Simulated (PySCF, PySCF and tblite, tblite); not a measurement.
# C₅H₁₂Ge: a scan of pseudorotation

Aim: follow energy and NMR parameters of C₅H₁₂Ge (`C[C@H]1C[CH2][GeH2][CH2]1`) along pseudorotation.

Programs: PySCF 2.14.0 with density-fitted response routines of our own, and tblite 0.8.0. All values are computed, except where a source is named. Atoms count from 0 throughout.

### 1 The starting structure

18 atoms, charge 0, multiplicity 1; geometry from: force field or distance geometry start.

Bonds of the start (Å): C0–C1 1.55, C0–H6 1.10, C0–H7 1.12, C0–H8 1.11, C1–C2 1.55, C1–C5 1.53, C1–H9 1.10, C2–C3 1.54, C2–H10 1.11, C2–H11 1.11, C3–Ge4 1.92, C3–H12 1.13, C3–H13 1.11, C5–H16 1.12, C5–H17 1.11, Ge4–C5 1.92, Ge4–H14 1.56, Ge4–H15 1.56.

### 2 GFN2-xTB relaxation, start minimum

Job settings and geometry (Å):

```
{"job": {"xc": "GFN2-xTB", "basis": "xTB", "kind": "relax"}, "charge": 0, "multiplicity": 1}
C      2.202900    -0.151700    -0.018100
C      0.735500    -0.043900    -0.496200
C     -0.112700    -1.188400     0.103800
C     -1.594800    -0.907100    -0.216700
Ge    -1.786300     1.001300    -0.131000
C      0.114200     1.300700    -0.108200
H      2.630500    -1.116400    -0.340200
H      2.263600    -0.069700     1.093900
H      2.800400     0.666600    -0.466200
H      0.722400    -0.141400    -1.591700
H      0.179600    -2.167100    -0.327300
H      0.008600    -1.227900     1.206300
H     -2.262100    -1.405200     0.544300
H     -1.837800    -1.266900    -1.234800
H     -2.436300     1.557400    -1.434100
H     -2.451700     1.472500     1.193500
H      0.410700     1.604500     0.927600
H      0.404600     2.089000    -0.828100
```

Run with:

```bash
$ OMP_NUM_THREADS=1 python ens_run.py task.json out
```

The driver reads the study from task.json and runs its stages one after another.

Log:

```text
step      E/eV     max force
  0    -509.63092    1.547
  1    -509.75946    0.549
  2    -509.80766    0.436
  3    -509.83020    0.380
  4    -509.85603    0.408
  5    -509.87102    0.271
  6    -509.88531    0.374
  7    -509.89654    0.350
  8    -509.90447    0.207
  9    -509.90799    0.094
 10    -509.90958    0.084
 11    -509.91068    0.083
 12    -509.91198    0.098
 13    -509.91328    0.095
 14    -509.91435    0.079
 15    -509.91510    0.060
 16    -509.91570    0.059
 17    -509.91630    0.063
 18    -509.91696    0.065
 19    -509.91774    0.083
 20    -509.91864    0.079
 21    -509.91964    0.083
 22    -509.92065    0.086
 23    -509.92155    0.077
 24    -509.92225    0.073
 25    -509.92281    0.069
 26    -509.92335    0.062
 27    -509.92398    0.082
 28    -509.92471    0.110
 29    -509.92539    0.090
 30    -509.92589    0.047
 31    -509.92626    0.038
 32    -509.92658    0.055
 33    -509.92686    0.053
 34    -509.92705    0.027
 35    -509.92717    0.025
 36    -509.92729    0.031
 37    -509.92746    0.045
 38    -509.92766    0.039
 39    -509.92782    0.021
 40    -509.92790    0.016
 41    -509.92795    0.024
 42    -509.92800    0.025
 43    -509.92806    0.017
 44    -509.92809    0.012
 45    -509.92811    0.009
 46    -509.92813    0.011
 47    -509.92814    0.011
 48    -509.92815    0.006
 49    -509.92816    0.005
 50    -509.92816    0.005
 51    -509.92817    0.007
 52    -509.92817    0.009
 53    -509.92818    0.008
 54    -509.92818    0.005
 55    -509.92819    0.005
 56    -509.92819    0.008
 57    -509.92820    0.009
 58    -509.92820    0.009
 59    -509.92821    0.005
 60    -509.92821    0.006
 61    -509.92822    0.006
 62    -509.92822    0.008
 63    -509.92822    0.006
 64    -509.92823    0.009
 65    -509.92824    0.013
 66    -509.92825    0.011
 67    -509.92826    0.010
 68    -509.92827    0.006
 69    -509.92828    0.009
 70    -509.92829    0.014
 71    -509.92830    0.012
 72    -509.92831    0.007
 73    -509.92831    0.005
 74    -509.92831    0.004
 75    -509.92832    0.004
 76    -509.92832    0.004
 77    -509.92832    0.003
 78    -509.92832    0.003
 79    -509.92832    0.003
```

Relaxing gained 0.297 eV and moved the atoms by 0.12 Å on average (rms).

### 3 Relaxed scan, pseudorotation

Job settings and geometry (Å):

```
{"job": {"xc": "GFN2-xTB", "basis": "xTB", "coordinate": [["phase", [1, 2, 3, 4, 5], 1]], "kind": "drive"}, "charge": 0, "multiplicity": 1}
C      2.196381    -0.170224    -0.087166
C      0.727491    -0.047085    -0.473216
C     -0.123669    -1.148214     0.165836
C     -1.584541    -0.952349    -0.237702
Ge    -1.812160     1.015322    -0.147877
C      0.144102     1.306794    -0.059089
H      2.600030    -1.128179    -0.409575
H      2.311986    -0.094722     0.992734
H      2.781017     0.621962    -0.550446
H      0.640644    -0.145098    -1.561991
H      0.238660    -2.134371    -0.132581
H     -0.031210    -1.072113     1.252370
H     -2.253567    -1.520060     0.406121
H     -1.740227    -1.301010    -1.259610
H     -2.497200     1.614889    -1.347886
H     -2.565995     1.516555     1.055913
H      0.442393     1.536281     0.965478
H      0.517106     2.107939    -0.694577
```

Log:

```text
point  coordinate     E/eV
  0    -72.000     -509.92821
  1    -54.500     -509.89455
  2    -36.500     -509.82214
  3    -18.400     -509.75903
  4     -0.200     -509.72400
  5     18.000     -509.71256
  6     36.200     -509.72333
  7     54.400     -509.75927
  8     72.600     -509.82487
  9     90.400     -509.89908
 10    107.900     -509.92199
 11    125.500     -509.87385
 12    143.500     -509.80386
 13    161.700     -509.74882
 14    179.800     -509.71594
 15    198.000     -509.70626
 16    216.200     -509.72048
 17    234.400     -509.76006
 18    252.500     -509.82501
 19    270.500     -509.89633
```

Hardware: 1 thread of Arm Neoverse V2, shared host.

The highest point is number 15, 5.1 kcal/mol above the first.

### 4 Shieldings, coordinate held at 359.8: CAM-B3LYP/pcSseg-1 in chloroform

Job settings and geometry (Å):

```
{"job": {"kind": "nmr", "xc": "CAM-B3LYP", "basis": "pcSseg-1", "solvent": "chloroform", "every": 2, "pop": false}, "charge": 0, "multiplicity": 1}
C      1.968329    -0.039032     0.445878
C      0.838759    -0.110522    -0.577977
C     -0.131933    -1.259905    -0.199592
C     -1.605771    -0.874689    -0.332337
Ge    -1.607918     1.010202     0.243472
C      0.120886     1.248879    -0.675086
H      2.461336    -1.004804     0.542866
H      1.569971     0.249194     1.418101
H      2.714106     0.695476     0.147470
H      1.283615    -0.338026    -1.553256
H      0.090667    -2.147622    -0.794980
H      0.049861    -1.519600     0.846819
H     -2.233928    -1.561320     0.230764
H     -1.922379    -0.922759    -1.376167
H     -2.739531     1.865991    -0.258745
H     -1.557148     1.187831     1.737641
H      0.754289     2.044456    -0.288622
H     -0.086545     1.490075    -1.719532
```

Log:

```text
coarse grid: 62984 points
cycle   1  E = -2274.4438599566  dE = -6.623e-04  |g| = 8.986e-01  |ddm| = 3.702e+00
cycle   2  E = -2274.4451047323  dE = -1.245e-03  |g| = 8.362e-01  |ddm| = 7.958e-01
cycle   3  E = -2274.5122162321  dE = -6.711e-02  |g| = 6.595e-02  |ddm| = 4.553e-01
cycle   4  E = -2274.5127241941  dE = -5.080e-04  |g| = 1.394e-02  |ddm| = 4.641e-02
cycle   5  E = -2274.5127674452  dE = -4.325e-05  |g| = 4.303e-03  |ddm| = 1.321e-02
cycle   6  E = -2274.5127718696  dE = -4.424e-06  |g| = 6.474e-04  |ddm| = 4.487e-03
final grid: 133544 points
cycle   7  E = -2274.5127101258  dE = -6.003e-08  |g| = 6.197e-04  |ddm| = 1.702e-03
cycle   8  E = -2274.5127101203  dE =  5.534e-09  |g| = 6.371e-04  |ddm| = 9.603e-04
cycle   9  E = -2274.5127102141  dE = -9.384e-08  |g| = 2.810e-05  |ddm| = 4.886e-04
cycle  10  E = -2274.5127102143  dE = -1.519e-10  |g| = 9.037e-06  |ddm| = 3.176e-05
converged SCF energy = -2274.5127102143

GIAO shielding tensors (ppm)
atom      isotropic    diamagn.    paramagn.     s11        s22        s33       span
  0 C      156.417     246.266     -89.849    133.591    154.029    181.632     48.041
  1 C      151.597     245.015     -93.418    126.487    161.990    166.314     39.828
  2 C      146.613     247.085    -100.472    117.327    152.056    170.457     53.130
  3 C      170.090     248.774     -78.684    148.429    174.760    187.081     38.652
  4 Ge    1450.787    2754.697   -1303.910   1332.979   1450.433   1568.949    235.970
  5 C      165.938     248.794     -82.856    141.009    163.553    193.252     52.243
  6 H       30.710      29.788       0.923     25.868     28.294     37.969     12.100
  7 H       30.992      31.117      -0.125     26.884     30.463     35.630      8.746
  8 H       30.597      29.690       0.907     25.802     27.962     38.026     12.224
  9 H       29.521      31.791      -2.271     25.347     26.741     36.474     11.128
 10 H       29.386      30.704      -1.318     23.754     28.184     36.220     12.465
 11 H       30.730      32.331      -1.602     25.264     30.720     36.205     10.941
 12 H       30.543      29.584       0.959     25.080     27.409     39.139     14.059
 13 H       30.835      30.431       0.404     25.650     27.898     38.957     13.308
 14 H       27.710      29.297      -1.587     21.297     21.399     40.434     19.138
 15 H       27.908      29.634      -1.726     21.397     22.680     39.648     18.251
 16 H       31.052      31.230      -0.178     25.685     29.379     38.093     12.408
 17 H       30.469      30.843      -0.374     24.810     28.118     38.480     13.670
```

Wall time 31 s (1 thread of Arm Neoverse V2, shared host); peak memory 1 GiB.

In short: HOMO -8.96 eV, LUMO 2.17 eV; dipole 0.61 D.

### 5 Shieldings, coordinate held at 72.6: CAM-B3LYP/pcSseg-1 in chloroform

Job settings and geometry (Å):

```
{"job": {"kind": "nmr", "xc": "CAM-B3LYP", "basis": "pcSseg-1", "solvent": "chloroform", "every": 2, "pop": false}, "charge": 0, "multiplicity": 1}
C      1.629354    -0.034904     0.736492
C      0.921098    -0.111295    -0.612166
C     -0.093370    -1.270921    -0.613564
C     -1.451176    -0.885375     0.002604
Ge    -1.414037     1.082140     0.228937
C      0.195211     1.201510    -0.905546
H      2.178503    -0.953307     0.935548
H      0.901230     0.111039     1.534081
H      2.332129     0.795531     0.758263
H      1.673391    -0.305553    -1.385550
H     -0.255809    -1.571353    -1.651728
H      0.337963    -2.127026    -0.094120
H     -1.603072    -1.400335     0.950787
H     -2.266879    -1.190779    -0.650151
H     -2.629393     1.800495    -0.300535
H     -1.249056     1.562542     1.646353
H      0.845801     2.055273    -0.729087
H     -0.112566     1.233002    -1.952530
```

Log:

```text
coarse grid: 62984 points
cycle   1  E = -2274.4470275939  dE =  1.262e-02  |g| = 8.998e-01  |ddm| = 3.701e+00
cycle   2  E = -2274.4477903447  dE = -7.628e-04  |g| = 8.386e-01  |ddm| = 8.043e-01
cycle   3  E = -2274.5153939309  dE = -6.760e-02  |g| = 6.606e-02  |ddm| = 4.623e-01
cycle   4  E = -2274.5159209114  dE = -5.270e-04  |g| = 1.330e-02  |ddm| = 4.734e-02
cycle   5  E = -2274.5159602554  dE = -3.934e-05  |g| = 4.490e-03  |ddm| = 1.350e-02
cycle   6  E = -2274.5159649284  dE = -4.673e-06  |g| = 6.994e-04  |ddm| = 4.577e-03
final grid: 133544 points
cycle   7  E = -2274.5159778674  dE = -7.167e-08  |g| = 6.448e-04  |ddm| = 1.849e-03
cycle   8  E = -2274.5159778610  dE =  6.426e-09  |g| = 6.615e-04  |ddm| = 1.010e-03
cycle   9  E = -2274.5159779679  dE = -1.069e-07  |g| = 3.529e-05  |ddm| = 5.266e-04
cycle  10  E = -2274.5159779681  dE = -2.401e-10  |g| = 9.063e-06  |ddm| = 3.824e-05
converged SCF energy = -2274.5159779681

GIAO shielding tensors (ppm)
atom      isotropic    diamagn.    paramagn.     s11        s22        s33       span
  0 C      160.201     247.996     -87.795    132.930    163.067    184.605     51.675
  1 C      146.629     245.262     -98.634    123.595    152.404    163.886     40.291
  2 C      150.425     245.941     -95.516    124.509    152.887    173.879     49.370
  3 C      180.942     247.980     -67.038    157.990    182.126    202.709     44.720
  4 Ge    1440.633    2754.538   -1313.905   1305.290   1429.329   1587.281    281.991
  5 C      164.101     248.890     -84.789    146.642    157.244    188.418     41.776
  6 H       30.868      30.439       0.429     26.083     27.978     38.543     12.460
  7 H       30.949      31.572      -0.623     25.790     31.869     35.190      9.400
  8 H       30.964      30.437       0.527     26.066     28.477     38.348     12.281
  9 H       29.412      31.475      -2.063     25.675     25.843     36.717     11.042
 10 H       29.950      30.996      -1.047     23.629     28.537     37.683     14.054
 11 H       30.120      31.112      -0.992     24.706     28.804     36.851     12.146
 12 H       30.641      29.905       0.736     24.985     27.673     39.266     14.281
 13 H       30.743      29.597       1.147     24.563     28.003     39.664     15.101
 14 H       27.769      29.259      -1.489     21.233     21.687     40.388     19.155
 15 H       27.663      29.575      -1.912     20.882     22.596     39.512     18.630
 16 H       30.788      30.896      -0.109     26.001     27.984     38.379     12.378
 17 H       30.812      30.853      -0.041     25.246     27.729     39.462     14.216
```

Run time: 31 s. Hardware: 1 thread of Arm Neoverse V2, shared host; peak memory 1 GiB.

Key values: HOMO -9.02 eV, LUMO 2.12 eV; dipole 0.70 D.

### 6 Shieldings, coordinate held at 143.5: CAM-B3LYP/pcSseg-1 in chloroform

Job settings and geometry (Å):

```
{"job": {"kind": "nmr", "xc": "CAM-B3LYP", "basis": "pcSseg-1", "solvent": "chloroform", "every": 2, "pop": false}, "charge": 0, "multiplicity": 1}
C      1.821279    -0.286312     0.549831
C      0.860899    -0.089910    -0.622321
C     -0.231893    -1.176019    -0.603329
C     -1.360330    -0.809851     0.357221
Ge    -1.675864     1.071592    -0.139064
C      0.241764     1.321871    -0.560561
H      2.256333    -1.283873     0.530437
H      1.296169    -0.155558     1.493984
H      2.632965     0.437616     0.505929
H      1.434067    -0.201819    -1.547896
H     -0.653540    -1.255394    -1.610609
H      0.210000    -2.143173    -0.355278
H     -1.032390    -0.890656     1.393227
H     -2.209871    -1.477128     0.228521
H     -2.571853     1.209306    -1.340577
H     -2.239429     1.978588     0.925272
H      0.738437     1.920326     0.201577
H      0.383383     1.845214    -1.505954
```

Log:

```text
coarse grid: 62984 points
cycle   1  E = -2274.4467680750  dE =  5.853e-03  |g| = 8.997e-01  |ddm| = 3.699e+00
cycle   2  E = -2274.4472225857  dE = -4.545e-04  |g| = 8.392e-01  |ddm| = 7.969e-01
cycle   3  E = -2274.5153918981  dE = -6.817e-02  |g| = 6.632e-02  |ddm| = 4.592e-01
cycle   4  E = -2274.5159291414  dE = -5.372e-04  |g| = 1.318e-02  |ddm| = 4.726e-02
cycle   5  E = -2274.5159675678  dE = -3.843e-05  |g| = 4.556e-03  |ddm| = 1.330e-02
cycle   6  E = -2274.5159723841  dE = -4.816e-06  |g| = 6.850e-04  |ddm| = 4.549e-03
final grid: 133544 points
cycle   7  E = -2274.5159780751  dE = -7.410e-08  |g| = 6.088e-04  |ddm| = 1.896e-03
cycle   8  E = -2274.5159780712  dE =  3.819e-09  |g| = 6.214e-04  |ddm| = 9.365e-04
cycle   9  E = -2274.5159781604  dE = -8.916e-08  |g| = 2.990e-05  |ddm| = 4.895e-04
cycle  10  E = -2274.5159781606  dE = -1.942e-10  |g| = 9.215e-06  |ddm| = 3.604e-05
converged SCF energy = -2274.5159781606

GIAO shielding tensors (ppm)
atom      isotropic    diamagn.    paramagn.     s11        s22        s33       span
  0 C      158.499     246.682     -88.183    126.221    161.815    187.460     61.238
  1 C      150.287     245.217     -94.930    126.959    158.996    164.906     37.947
  2 C      146.731     247.124    -100.393    120.278    152.702    167.215     46.937
  3 C      176.089     248.619     -72.530    159.691    178.982    189.596     29.905
  4 Ge    1434.611    2754.243   -1319.632   1296.390   1440.896   1566.547    270.157
  5 C      170.012     248.858     -78.847    144.622    163.466    201.947     57.325
  6 H       30.961      30.158       0.803     25.894     28.207     38.781     12.888
  7 H       30.808      31.346      -0.538     26.496     30.451     35.476      8.981
  8 H       30.711      29.874       0.837     25.983     28.427     37.724     11.741
  9 H       29.450      31.717      -2.267     25.728     26.328     36.294     10.565
 10 H       30.145      31.561      -1.416     25.246     28.052     37.136     11.890
 11 H       30.010      31.316      -1.306     24.689     28.217     37.125     12.436
 12 H       30.892      30.966      -0.073     26.007     28.218     38.452     12.445
 13 H       30.721      29.488       1.233     25.256     27.431     39.476     14.220
 14 H       28.011      29.622      -1.611     21.725     21.916     40.391     18.667
 15 H       27.555      29.001      -1.446     21.172     21.503     39.988     18.816
 16 H       31.291      31.278       0.012     25.574     29.959     38.340     12.766
 17 H       30.368      30.296       0.072     24.449     27.985     38.669     14.220
```

Wall time 31 s (1 thread of Arm Neoverse V2, shared host); peak memory 1.1 GiB.

This run: HOMO -9.06 eV, LUMO 2.22 eV; dipole 0.58 D.

### 7 Shieldings, coordinate held at 216.2: CAM-B3LYP/pcSseg-1 in chloroform

Job settings and geometry (Å):

```
{"job": {"kind": "nmr", "xc": "CAM-B3LYP", "basis": "pcSseg-1", "solvent": "chloroform", "every": 2, "pop": false}, "charge": 0, "multiplicity": 1}
C      2.137201    -0.310420     0.053806
C      0.748877    -0.059680    -0.525221
C     -0.221824    -1.216476    -0.166960
C     -1.626954    -0.742442     0.236514
Ge    -1.738039     1.130253    -0.376360
C      0.202955     1.303796    -0.090957
H      2.527172    -1.268366    -0.285341
H      2.098540    -0.318974     1.141937
H      2.828378     0.470267    -0.258454
H      0.839075    -0.034706    -1.617989
H     -0.293916    -1.881512    -1.028340
H      0.207556    -1.801760     0.649242
H     -1.726884    -0.746323     1.323278
H     -2.389552    -1.413957    -0.152200
H     -2.160633     1.298478    -1.810832
H     -2.619241     2.033606     0.445639
H      0.387561     1.458126     0.974659
H      0.705536     2.105836    -0.627174
```

Log:

```text
coarse grid: 62984 points
cycle   1  E = -2274.4444097842  dE = -6.346e-03  |g| = 8.991e-01  |ddm| = 3.705e+00
cycle   2  E = -2274.4450765176  dE = -6.667e-04  |g| = 8.386e-01  |ddm| = 8.024e-01
cycle   3  E = -2274.5130588211  dE = -6.798e-02  |g| = 6.612e-02  |ddm| = 4.599e-01
cycle   4  E = -2274.5135785012  dE = -5.197e-04  |g| = 1.285e-02  |ddm| = 4.672e-02
cycle   5  E = -2274.5136144430  dE = -3.594e-05  |g| = 4.450e-03  |ddm| = 1.278e-02
cycle   6  E = -2274.5136191774  dE = -4.734e-06  |g| = 6.399e-04  |ddm| = 4.504e-03
final grid: 133544 points
cycle   7  E = -2274.5135803593  dE = -5.820e-08  |g| = 5.881e-04  |ddm| = 1.530e-03
cycle   8  E = -2274.5135803566  dE =  2.695e-09  |g| = 6.086e-04  |ddm| = 9.231e-04
cycle   9  E = -2274.5135804330  dE = -7.640e-08  |g| = 2.255e-05  |ddm| = 4.522e-04
cycle  10  E = -2274.5135804332  dE = -1.251e-10  |g| = 7.727e-06  |ddm| = 2.950e-05
converged SCF energy = -2274.5135804332

GIAO shielding tensors (ppm)
atom      isotropic    diamagn.    paramagn.     s11        s22        s33       span
  0 C      157.652     244.857     -87.205    142.108    147.177    183.671     41.563
  1 C      148.048     246.152     -98.104    121.444    156.521    166.180     44.736
  2 C      150.440     246.222     -95.783    115.566    160.009    175.744     60.178
  3 C      174.089     248.333     -74.244    148.078    179.510    194.678     46.600
  4 Ge    1434.294    2754.551   -1320.258   1294.002   1449.052   1559.827    265.826
  5 C      162.614     249.183     -86.569    140.616    161.514    185.712     45.096
  6 H       30.429      29.316       1.112     25.635     27.963     37.689     12.054
  7 H       31.025      30.437       0.587     27.511     29.305     36.258      8.747
  8 H       30.446      29.232       1.213     25.585     28.181     37.571     11.987
  9 H       29.790      32.597      -2.807     26.837     27.008     35.525      8.687
 10 H       29.699      31.287      -1.588     24.205     28.744     36.146     11.941
 11 H       30.377      31.823      -1.446     24.193     30.519     36.419     12.226
 12 H       30.662      30.529       0.133     25.084     28.360     38.540     13.456
 13 H       30.575      29.277       1.298     24.701     27.825     39.198     14.497
 14 H       27.885      29.671      -1.786     21.708     22.052     39.894     18.186
 15 H       27.583      29.204      -1.621     21.245     21.355     40.149     18.905
 16 H       31.255      31.840      -0.585     26.177     29.963     37.625     11.449
 17 H       30.548      30.808      -0.259     25.318     28.384     37.943     12.625
```

It took 32 s on 1 thread of Arm Neoverse V2, shared host; peak memory 1.1 GiB.

This run: HOMO -8.99 eV, LUMO 2.16 eV; dipole 0.51 D.

(Continued in part 2 of 4.)
